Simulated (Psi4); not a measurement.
**SiHCl2OF (SMILES O[Si](F)(Cl)Cl) at wB97X-V/def2-SVP**

What is the vertical singlet–triplet gap of SiHCl2OF at wB97X-V/def2-SVP? 

The calculation is run with Psi4 1.11.

## Step 1: Starting point

The species is SiHCl2OF (6 atoms), meant as a singlet with charge 0. SMILES: `O[Si](F)(Cl)Cl`. The coordinates come from a PBE0-D4/def2-TZVP relaxation. This is one conformer, not always the lowest.

Bond lengths: O1–Si2 1.612 Å, Si2–F3 1.579 Å, Si2–Cl4 2.026 Å, Si2–Cl5 2.011 Å, O1–H6 0.959 Å. Angles: O1–Si2–F3 111.1°, O1–Si2–Cl4 111.7°, O1–Si2–Cl5 107.8°, F3–Si2–Cl4 106.6°, F3–Si2–Cl5 108.3°, Cl4–Si2–Cl5 111.3°, Si2–O1–H6 118.9°.

## Step 2: The energy at wB97X-V/def2-SVP

The input, job.dat:

```
memory 2.2 GB

molecule {
  0 1
  O
  Si 1 1.612238
  F 2 1.578788 1 111.13577
  Cl 2 2.026229 3 106.64996 1 -121.91005
  Cl 2 2.011415 3 108.32532 1 118.18838
  H 1 0.959052 2 118.90033 3 -75.4793
  symmetry c1
  no_reorient
  no_com
}

set globals {
  basis def2-SVP
  puream true
  e_convergence 1e-09
  d_convergence 1e-08
  scf_type pk
  dft_radial_points 99
  dft_spherical_points 590
}

result, w = energy("wb97x-v", return_wfn=True)
```

Run with:

```bash
$ psi4 -n 1 job.dat job.out
```

job.out:

```text
[...]
  Running in c1 symmetry.
[...]
  Nuclear repulsion =  382.547139182596425
[...]
  Multiplicity = 1
[...]
  Nalpha       = 33
  Nbeta        = 33
[...]
    Number of basis functions: 87
[...]
   @RKS iter   1: -1384.86455823248639   -2.12714e-01   7.20421e-03 ADIIS/DIIS
[...]
   @RKS iter  11: -1385.01419548397666   -1.09139e-11   8.31799e-09 DIIS
[...]
    Orbital Energies [Eh]
    ---------------------
    Doubly Occupied:
       1A   -101.508349     2A   -101.506306     3A    -66.265209
       4A    -24.777963     5A    -19.258794     6A     -9.574772
       7A     -9.572931     8A     -7.334297     9A     -7.332604
      10A     -7.327793    11A     -7.327578    12A     -7.325782
      13A     -7.325694    14A     -5.514136    15A     -3.868974
      16A     -3.868768    17A     -3.867597    18A     -1.321245
      19A     -1.162645    20A     -0.989274    21A     -0.965735
      22A     -0.714707    23A     -0.648867    24A     -0.594635
      25A     -0.592631    26A     -0.559996    27A     -0.525693
      28A     -0.495628    29A     -0.490797    30A     -0.470075
      31A     -0.450132    32A     -0.444217    33A     -0.435869
[...]
  @RKS Final Energy: -1385.01419548397666
   => Energetics <=
    Nuclear Repulsion Energy =            382.5471391825964247
    One-Electron Energy =               -2677.0286951896373466
    Two-Electron Energy =                 981.6587411247667205
    DFT Exchange-Correlation Energy =     -72.4626463098979769
    Empirical Dispersion Energy =           0.0000000000000000
    VV10 Nonlocal Energy =                  0.2712657081959767
    Total Energy =                      -1385.0141954839764367
[...]
 Multipole Moments:
 ------------------------------------------------------------------------------------
     Multipole            Electronic (a.u.)      Nuclear  (a.u.)        Total (a.u.)
 ------------------------------------------------------------------------------------
 L = 1.  Multiply by 2.5417464519 to convert [e a0] to [Debye]
 Dipole X            :         -0.2643264            0.7885578            0.5242314
 Dipole Y            :         -0.0466041            0.0020398           -0.0445644
 Dipole Z            :          2.7725063           -3.3239703           -0.5514640
 Magnitude           :                                                    0.7621792
[...]
```

Wall time 41 s (1 thread of Intel Xeon 6975P-C (Granite Rapids), shared host); peak memory 0.99 GiB.

## Step 3: The triplet at the same level

The input, input.dat:

```
memory 2.2 GB

molecule {
  0 3
  O     -0.507700     0.453700     1.122500
  Si     0.219500     0.013400    -0.247400
  F      1.583200    -0.726700     0.044400
  Cl    -0.921300    -1.272900    -1.319600
  Cl     0.618000     1.683900    -1.294500
  H     -0.949600    -0.215500     1.648500
  symmetry c1
  no_reorient
  no_com
}

set basis def2-SVP
set reference uks
set puream true
set e_convergence 1e-09
set d_convergence 1e-08
set scf_type pk
set dft_radial_points 99
set dft_spherical_points 590
set maxiter 100

energy("wb97x-v")
print_variables()
```

Run with:

```bash
$ psi4 input.dat output.dat -n 1
```

output.dat:

```text
[...]
  Running in c1 symmetry.
[...]
  Nuclear repulsion =  382.547113407934035
[...]
  Multiplicity = 3
[...]
  Nalpha       = 34
  Nbeta        = 32
[...]
    Number of basis functions: 87
[...]
   @UKS iter   1: -1384.46002549640434    1.91818e-01   8.16114e-03 DIIS/ADIIS
[...]
   @UKS iter  37: -1384.68262475037500   -7.00311e-11   9.09697e-09 DIIS
[...]
   @S^2 Observed:                2.006458740E+00
[...]
    Orbital Energies [Eh]
    ---------------------
    Alpha Occupied:
       1A   -101.543884     2A   -101.529598     3A    -66.168940
       4A    -24.745672     5A    -19.227322     6A     -9.611426
       7A     -9.596989     8A     -7.375274     9A     -7.366205
      10A     -7.361285    11A     -7.359499    12A     -7.352163
      13A     -7.347411    14A     -5.434462    15A     -3.789754
      16A     -3.785930    17A     -3.784885    18A     -1.292314
      19A     -1.135533    20A     -1.021247    21A     -0.998964
      22A     -0.698976    23A     -0.628754    24A     -0.591555
      25A     -0.582694    26A     -0.543935    27A     -0.525792
      28A     -0.517275    29A     -0.500137    30A     -0.490688
      31A     -0.477773    32A     -0.463783    33A     -0.444619
      34A     -0.113891
[...]
  @UKS Final Energy: -1384.68262475037500
   => Energetics <=
    Nuclear Repulsion Energy =            382.5471134079340345
    One-Electron Energy =               -2677.3762678936691373
    Two-Electron Energy =                 982.3590790600969740
    DFT Exchange-Correlation Energy =     -72.4833413618489573
    Empirical Dispersion Energy =           0.0000000000000000
    VV10 Nonlocal Energy =                  0.2707920371121115
    Total Energy =                      -1384.6826247503749983
  UHF NO Occupations:
  HONO-2 :   32  A 1.9980702
  HONO-1 :   33  A 1.0000000
[...]
 Multipole Moments:
 ------------------------------------------------------------------------------------
     Multipole            Electronic (a.u.)      Nuclear  (a.u.)        Total (a.u.)
 ------------------------------------------------------------------------------------
 L = 1.  Multiply by 2.5417464519 to convert [e a0] to [Debye]
 Dipole X            :        -13.9640425           13.5200456           -0.4439969
 Dipole Y            :         -7.7642710            7.6503672           -0.1139038
 Dipole Z            :         69.7483955          -69.6840288            0.0643666
 Magnitude           :                                                    0.4628719
[...]
```

It took 2.3 min on 1 thread of Intel Xeon 6975P-C (Granite Rapids), shared host; peak memory 0.99 GiB.

## Step 4: Results

At wB97X-V/def2-SVP:

| quantity | value |
| --- | --- |
| singlet: total energy | -1385.01420 Eh |
| singlet: dipole moment | 1.94 D |
| singlet: HOMO energy | -11.86 eV |
| singlet: LUMO energy | 2.88 eV |
| singlet: HOMO–LUMO gap | 14.74 eV |
| triplet: total energy | -1384.68262 Eh |
| triplet: dipole moment | 1.18 D |
| triplet: HOMO energy (highest over α and β) | -3.10 eV |
| triplet: ⟨S²⟩ | 2.006 |
| vertical energy of the triplet above the singlet | 9.022 eV |

What this shows: At this shape the triplet lies 9.02 eV (208 kcal/mol) above the singlet. 
